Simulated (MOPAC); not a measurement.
# C2H7NSi (SMILES C[SiH]1CN1): PM3

Aim: the vertical ionisation energy of C2H7NSi at PM3, from 2 runs. 

The calculation is run with MOPAC 23.2.5.

11 further runs of the same task are left out: 11 set aside as unsound or not needed.

## Step 1: Starting point

The species is C2H7NSi (11 atoms), meant as a singlet with charge 0. SMILES: `C[SiH]1CN1`. Geometry: optimised at PM3.

Bond lengths: C1–Si2 1.855 Å, Si2–C3 1.836 Å, Si2–N4 1.791 Å, C3–N4 1.481 Å, C1–H5 1.096 Å, C1–H6 1.095 Å, C1–H7 1.096 Å, Si2–H8 1.489 Å, C3–H9 1.097 Å, C3–H10 1.097 Å, N4–H11 0.992 Å. Some angles: C1–Si2–C3 118.4°, C1–Si2–N4 121.7°, C3–Si2–N4 48.2°, Si2–C3–N4 64.3°, Si2–N4–C3 67.5°, C1–Si2–H8 114.7°, C3–Si2–H8 121.4°, N4–Si2–H8 116.6°, Si2–C1–H5 111.2°, Si2–C1–H6 112.3°.

## Step 2: Vibrational wavenumbers at PM3

Contents of mol.mop:

```
PM3 THERMO(298,398,100) FORCE AUX(PRECISION=9) THREADS=1
C2H7NSi charge 0

C     -1.032856 +1     1.309232 +1     0.027434 +1
Si     0.149939 +1     0.082198 +1    -0.704364 +1
C      1.242695 +1    -0.860901 +1     0.430655 +1
N      0.152381 +1    -1.637430 +1    -0.202343 +1
H     -1.987318 +1     1.309685 +1    -0.510963 +1
H     -1.252288 +1     1.098459 +1     1.079305 +1
H     -0.633946 +1     2.328463 +1    -0.022672 +1
H      0.550697 +1     0.366764 +1    -2.110018 +1
H      1.214810 +1    -0.724840 +1     1.519012 +1
H      2.237806 +1    -1.227898 +1     0.152082 +1
H     -0.507248 +1    -2.048805 +1     0.413613 +1
```

Run with:

```
$ mopac mol.mop
```

mol.out:

```text
MOPAC v23.2.5
PM3 CALCULATION RESULTS
[...]
           Empirical Formula: C2 H7 N Si  =    11 atoms
      MOLECULAR POINT GROUP   :   C1
[...]
 DIPOLE           X         Y         Z       TOTAL
 POINT-CHG.    -0.726    -0.882    -0.464     1.233
 HYBRID        -1.141     1.199     0.106     1.659
 SUM           -1.867     0.317    -0.358     1.927
          GRADIENT NORM =   0.08050
[...]
          ZERO POINT ENERGY      54.271 KCAL/MOL
[...]
 FREQUENCY            75.75         C  1 -- H  7         +32.1% (786.6%)      0.1%
[...]
 FREQUENCY           200.71         C  3 -- N  4         +17.1% (271.9%)      0.0%
[...]
 FREQUENCY          3116.40         C  1 -- H  5         +56.1% ( 77.1%)     98.1%
[...]
 FREQUENCY          3120.87         C  1 -- H  6         +63.3% ( 81.9%)     98.9%
[...]
 FREQUENCY          3223.54         C  1 -- H  6         +34.8% ( 56.6%)     97.5%
[...]
 FREQUENCY          3460.31         N  4 -- H 11         +98.7% (100.0%)    100.0%
[...]
   TEMP. (K)   PARTITION FUNCTION   H.O.F.    ENTHALPY  HEAT CAPACITY ENTROPY
                                   KCAL/MOL   CAL/MOLE    CAL/K/MOL  CAL/K/MOL
 298.00  VIB.     0.1163D+02                  1886.0444    14.3431    11.2050
         ROT.     0.6051D+05                   888.2803     2.9808    24.8611
         INT.     0.7038D+06                  2774.3247    17.3239    36.0661
         TRA.     0.6051D+27                  1480.4672     4.9680    38.7846
         TOT.                        6.423    4254.7918    22.2919    74.8507
 298.00  VIB.     0.1163D+02                  1886.0444    14.3431    11.2050
         ROT.     0.6051D+05                   888.2803     2.9808    24.8611
[...]
           FORCE CONSTANT IN CARTESIAN COORDINATES (Millidynes/A)
    ATOM   CHEMICAL       X               Y               Z
   NUMBER   SYMBOL  FORCE CONSTANT  FORCE CONSTANT  FORCE CONSTANT
      1       C        4.920026        7.664594        7.544069
      2      Si        4.725988        4.693663        3.349029
      3       C        6.868680        7.593267        5.607940
      4       N        3.215036        4.752633        9.930285
      5       H        1.205681        3.336979        2.242648
      6       H        1.276045        4.280966        1.262584
      7       H        1.222531        0.742401        4.837678
      8       H        0.593941        1.462246        0.488728
      9       H        1.745216        4.095776        0.602772
     10       H        4.393914        0.714388        1.273863
[...]
 * JOB ENDED NORMALLY *
[...]
```

It took 0.18 s on 1 thread of Intel Xeon Platinum 8259CL at 2.50GHz (Skylake/Cascade Lake), shared host.

## Step 3: The doublet cation: the energy at PM3

Edit mol.mop of step 2 so:

```diff
@@ -1,3 +1,3 @@
-PM3 THERMO(298,398,100) FORCE AUX(PRECISION=9) THREADS=1
-C2H7NSi charge 0
+PM3 DOUBLET 1SCF DISP CHARGE=1 AUX(PRECISION=6) THREADS=1
+
```

Run with:

```
$ mopac mol.mop
```

mol.out (excerpt; [...] marks lines left out):

```text
MOPAC v23.2.5
PM3 CALCULATION RESULTS
[...]
           Empirical Formula: C2 H7 N Si  =    11 atoms
      MOLECULAR POINT GROUP   :   C1
[...]
     SCF FIELD WAS ACHIEVED
[...]
                              SUM =        190.27974 KCAL/MOL = FINAL HEAT OF FORMATION
          TOTAL ENERGY            =       -571.36062 EV
          ELECTRONIC ENERGY       =      -1936.30674 EV
          CORE-CORE REPULSION     =       1364.94612 EV
          COSMO AREA              =        117.18 SQUARE ANGSTROMS
          COSMO VOLUME            =        106.73 CUBIC ANGSTROMS
          IONIZATION POTENTIAL    =         15.322982 EV
          ALPHA SOMO LUMO (EV)    =        -15.323 -5.584
          BETA  SOMO LUMO (EV)    =        -15.502 -7.483
          NO. OF ALPHA ELECTRONS  =         12
          NO. OF BETA  ELECTRONS  =         11
          MOLECULAR WEIGHT        =         73.1695         POINT GROUP:  C1
[...]
                             CARTESIAN COORDINATES
   1    C       -1.032856000     1.309232000     0.027434000
[...]
              NET ATOMIC CHARGES AND DIPOLE CONTRIBUTIONS
  ATOM NO.   TYPE          CHARGE      No. of ELECS.   s-Pop       p-Pop
    1          C          -0.317952        4.3180     1.16102     3.15693
    2         Si           0.951235        3.0488     0.96463     2.08414
    3          C          -0.396255        4.3963     1.22495     3.17130
    4          N           0.188636        4.8114     1.45345     3.35792
    5          H           0.092998        0.9070     0.90700
    6          H           0.075797        0.9242     0.92420
    7          H           0.109292        0.8907     0.89071
    8          H          -0.071425        1.0714     1.07142
    9          H           0.124901        0.8751     0.87510
   10          H           0.157739        0.8423     0.84226
   11          H           0.085034        0.9150     0.91497
 DIPOLE           X         Y         Z       TOTAL
 POINT-CHG.    -0.170    -0.662    -1.102     1.297
 HYBRID        -0.069    -0.826     1.328     1.565
 SUM           -0.239    -1.488     0.226     1.524
[...]
                    (S**2)  =    0.755040
[...]
 * JOB ENDED NORMALLY *
[...]
```

It took 0.04 s on 1 thread of Intel Xeon Platinum 8259CL at 2.50GHz (Skylake/Cascade Lake), shared host.

## Step 4: Summary of results

At PM3:

```
                                          quantity           value
                     run 2, PM3: heat of formation    6.4 kcal/mol
            run 2, PM3: lowest harmonic wavenumber         76 cm⁻¹
           run 2, PM3: highest harmonic wavenumber       3460 cm⁻¹
                     run 2, PM3: zero-point energy    227.1 kJ/mol
                      doublet cation: total energy    -20.99712 Eh
        doublet cation: HOMO energy (over α and β)       -15.32 eV
        doublet cation: LUMO energy (over α and β)        -7.48 eV
                 doublet cation: heat of formation  190.3 kcal/mol
                              doublet cation: ⟨S²⟩           0.755
vertical ionisation energy (to the doublet cation)        7.973 eV
```

In words: The vertical ionisation energy comes to 7.97 eV (184 kcal/mol). All 27 modes (run 2, PM3) are real, so the shape is a minimum at this level.
